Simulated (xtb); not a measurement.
# C3H10AlN (SMILES C=C[CH2][AlH2-][NH3+]) at GFN0-xTB

What is the vertical singlet–triplet gap of C3H10AlN at GFN0-xTB? 

The results are computed with xtb 6.7.1.

10 further runs of the same task are left out: 10 set aside as unsound or not needed.

### 1 Starting point

C3H10AlN has 15 atoms, charge 0, and is taken as a singlet. SMILES: `C=C[CH2][AlH2-][NH3+]`. Geometry: a GFN2-xTB relaxation, a rough one for these elements and not checked as a minimum. This is one conformer, not always the lowest.

Bond lengths: C1–C2 1.333 Å, C2–C3 1.476 Å, C3–Al4 2.045 Å, Al4–N5 2.056 Å, C1–H6 1.078 Å, C1–H7 1.081 Å, C2–H8 1.084 Å, C3–H9 1.100 Å, C3–H10 1.096 Å, Al4–H11 1.558 Å, Al4–H12 1.557 Å, N5–H13 1.017 Å, N5–H14 1.017 Å, N5–H15 1.032 Å. Some angles: C1–C2–C3 125.4°, C2–C3–Al4 112.8°, C3–Al4–N5 95.7°, C1–C2–H8 118.5°, C3–C2–H8 116.0°, C2–C1–H6 122.1°, C2–C1–H7 121.6°, C2–C3–H9 109.9°, C2–C3–H10 109.5°, Al4–C3–H9 106.2°.

### 2 Energy and gradient at GFN0-xTB

Contents of .CHRG:

```
0
```

Contents of .UHF:

```
0
```

Contents of mol.coord:

```
$coord
     -1.002726476249      3.417267340206      1.237959584242  c
     -1.905807693946      1.124764989377      1.765004200400  c
     -0.367079299709     -1.103108727989      2.432625542970  c
      0.764885546204     -3.120259085198     -0.663558431401  al
      1.310997498959     -0.033410357883     -2.959896926263  n
     -2.214532250926      4.960115337395      0.691545275307  h
      0.975079783046      3.869119753865      1.471586425030  h
     -3.919348674258      0.800166732950      1.573537149453  h
      1.371582118515     -0.497130251605      3.399390531067  h
     -1.410888421907     -2.290442549353      3.771723269402  h
      3.503438851489     -4.201333606574     -0.618885305815  h
     -1.235597426587     -4.601388627158     -2.233202745038  h
      3.163420429885      0.462756133398     -3.096788686730  h
      0.598986489723     -0.188386797364     -4.737486702653  h
      0.367570628501      1.401288613194     -2.033515385449  h
$end
```

Started as:

```
$ xtb --gfn 0 --json --grad -- mol.coord | tee out.txt
```

Output:

```text
* xtb version 6.7.1
[...]
          :  # basis functions                  46          :
[...]
          :  # electrons                        30          :
[...]
 Zeroth order Hamiltonian       ...        0 min,  0.001 sec ( 13.182%)
[...]
         ::                     SUMMARY                     ::
         :::::::::::::::::::::::::::::::::::::::::::::::::::::
         :: total energy             -16.187682928054 Eh    ::
         :: gradient norm              0.025578360583 Eh/a0 ::
         :: HOMO-LUMO gap              4.345330759229 eV    ::
         ::.................................................::
         :: H0 energy                -16.311772836692 Eh    ::
         :: repulsion energy           0.235159053161 Eh    ::
         :: electrostat energy        -0.106894977410 Eh    ::
         :: -> Gsolv                   0.000000000000 Eh    ::
         ::    -> Gsasa                0.000000000000 Eh    ::
         ::    -> Gshift               0.000000000000 Eh    ::
         :: dispersion energy         -0.004174167113 Eh    ::
         :: short-range corr.         -0.000000000000 Eh    ::
         :: add. restraining           0.000000000000 Eh    ::
         :: total charge              -0.000000000000 e     ::
         :::::::::::::::::::::::::::::::::::::::::::::::::::::
[...]
        15        2.0000           -0.4105737             -11.1723 (HOMO)
        16                         -0.2508858              -6.8269 (LUMO)
[...]
     #   Z          covCN         q      C6AA      α(0)
     1   6          2.836    -0.404    42.073    10.596
     2   6          2.910    -0.029    30.264     8.992
     3   6          3.657    -0.245    28.748     7.781
     4  13          3.364     0.334   138.505    22.917
     5   7          3.330    -1.307    69.289    12.464
     6   1          0.926     0.148     1.403     1.852
     7   1          0.926     0.155     1.356     1.821
     8   1          0.925     0.087     1.906     2.159
     9   1          0.923     0.104     1.746     2.067
    10   1          0.924     0.082     1.957     2.188
    11   1          0.879    -0.026     3.563     2.955
    12   1          0.879    -0.023     3.511     2.933
    13   1          0.860     0.361     0.557     1.169
    14   1          0.860     0.365     0.549     1.161
[...]
          | TOTAL ENERGY              -16.187682928054 Eh   |
          | GRADIENT NORM               0.025578360583 Eh/α |
          | HOMO-LUMO GAP               4.345330759229 eV   |
           -------------------------------------------------
[...]
```

Standard error:

```text
normal termination of xtb
```

Wall time 0.031 s (1 thread of Arm Neoverse N1, shared host).

### 3 The triplet, same level

.CHRG is that of step 2.

Contents of .UHF:

```
2
```

Contents of coord:

```
$coord angs
    -0.5306200     1.8083400     0.6551000  C
    -1.0085100     0.5952000     0.9340000  C
    -0.1942500    -0.5837400     1.2872900  C
     0.4047600    -1.6511700    -0.3511400  Al
     0.6937500    -0.0176800    -1.5663100  N
    -1.1718800     2.6247800     0.3659500  H
     0.5159900     2.0474500     0.7787300  H
    -2.0740300     0.4234300     0.8326800  H
     0.7258100    -0.2630700     1.7988800  H
    -0.7466100    -1.2120500     1.9959100  H
     1.8539400    -2.2232500    -0.3275000  H
    -0.6538500    -2.4349500    -1.1817600  H
     1.6740100     0.2448800    -1.6387500  H
     0.3169700    -0.0996900    -2.5069700  H
     0.1945100     0.7415300    -1.0760900  H
$end
```

Started as:

```
$ xtb coord --json --gfn0 --grad > coord.out
```

Output, cut to the lines that bear on the results:

```text
* xtb version 6.7.1
[...]
[WARNING] Please study the warnings concerning your input carefully
-1- prog_main_parseArguments: The use of '--gfn0' is discouraged, please use '--gfn 0' next time
########################################################################
[...]
          :  # basis functions                  46          :
[...]
          :  # electrons                        30          :
[...]
 Zeroth order Hamiltonian       ...        0 min,  0.001 sec ( 12.641%)
[...]
         ::                     SUMMARY                     ::
         :::::::::::::::::::::::::::::::::::::::::::::::::::::
         :: total energy             -16.027994961068 Eh    ::
         :: gradient norm              0.220231503690 Eh/a0 ::
         :: HOMO-LUMO gap              0.889419160636 eV    ::
         ::.................................................::
         :: H0 energy                -16.152084869711 Eh    ::
         :: repulsion energy           0.235159053167 Eh    ::
         :: electrostat energy        -0.106894977411 Eh    ::
         :: -> Gsolv                   0.000000000000 Eh    ::
         ::    -> Gsasa                0.000000000000 Eh    ::
         ::    -> Gshift               0.000000000000 Eh    ::
         :: dispersion energy         -0.004174167113 Eh    ::
         :: short-range corr.         -0.000000000000 Eh    ::
         :: add. restraining           0.000000000000 Eh    ::
         :: total charge               0.000000000000 e     ::
         :::::::::::::::::::::::::::::::::::::::::::::::::::::
[...]
        16        1.0000           -0.2508858              -6.8269 (HOMO)
        17                         -0.2182002              -5.9375 (LUMO)
[...]
          | TOTAL ENERGY              -16.027994961068 Eh   |
          | GRADIENT NORM               0.220231503690 Eh/α |
          | HOMO-LUMO GAP               0.889419160636 eV   |
           -------------------------------------------------
[...]
```

Standard error:

```text
normal termination of xtb
```

Run time: 0.034 s. Hardware: 1 thread of Arm Neoverse N1, shared host.

### 4 What came out

At GFN0-xTB:

| quantity | value |
| --- | --- |
| singlet: total energy | -16.18768 Eh |
| singlet: dipole moment | 5.04 D |
| singlet: HOMO energy | -11.17 eV |
| singlet: LUMO energy | -6.83 eV |
| singlet: HOMO–LUMO gap | 4.35 eV |
| singlet: dispersion energy | -10.96 kJ/mol |
| singlet: largest force on an atom | 0.669 eV/Å |
| singlet: mean polarisability (D4 model) | 82.1 bohr³ |
| triplet: total energy | -16.02799 Eh |
| triplet: dipole moment | 4.30 D |
| triplet: HOMO energy (partly filled) | -6.83 eV |
| triplet: LUMO energy | -5.94 eV |
| triplet: dispersion energy | -10.96 kJ/mol |
| triplet: largest force on an atom | 8.109 eV/Å |
| triplet: mean polarisability (D4 model) | 82.1 bohr³ |
| vertical energy of the triplet above the singlet | 4.345 eV |

In words: The method runs without spin polarisation, so open shells lack the exchange term that lowers high spin: such gaps come out too high and can have the wrong sign. The largest force (singlet) is 0.67 eV/Å: the shape isn't a stationary point for this species at this level. At this shape the triplet lies 4.35 eV (419 kJ/mol) above the singlet.
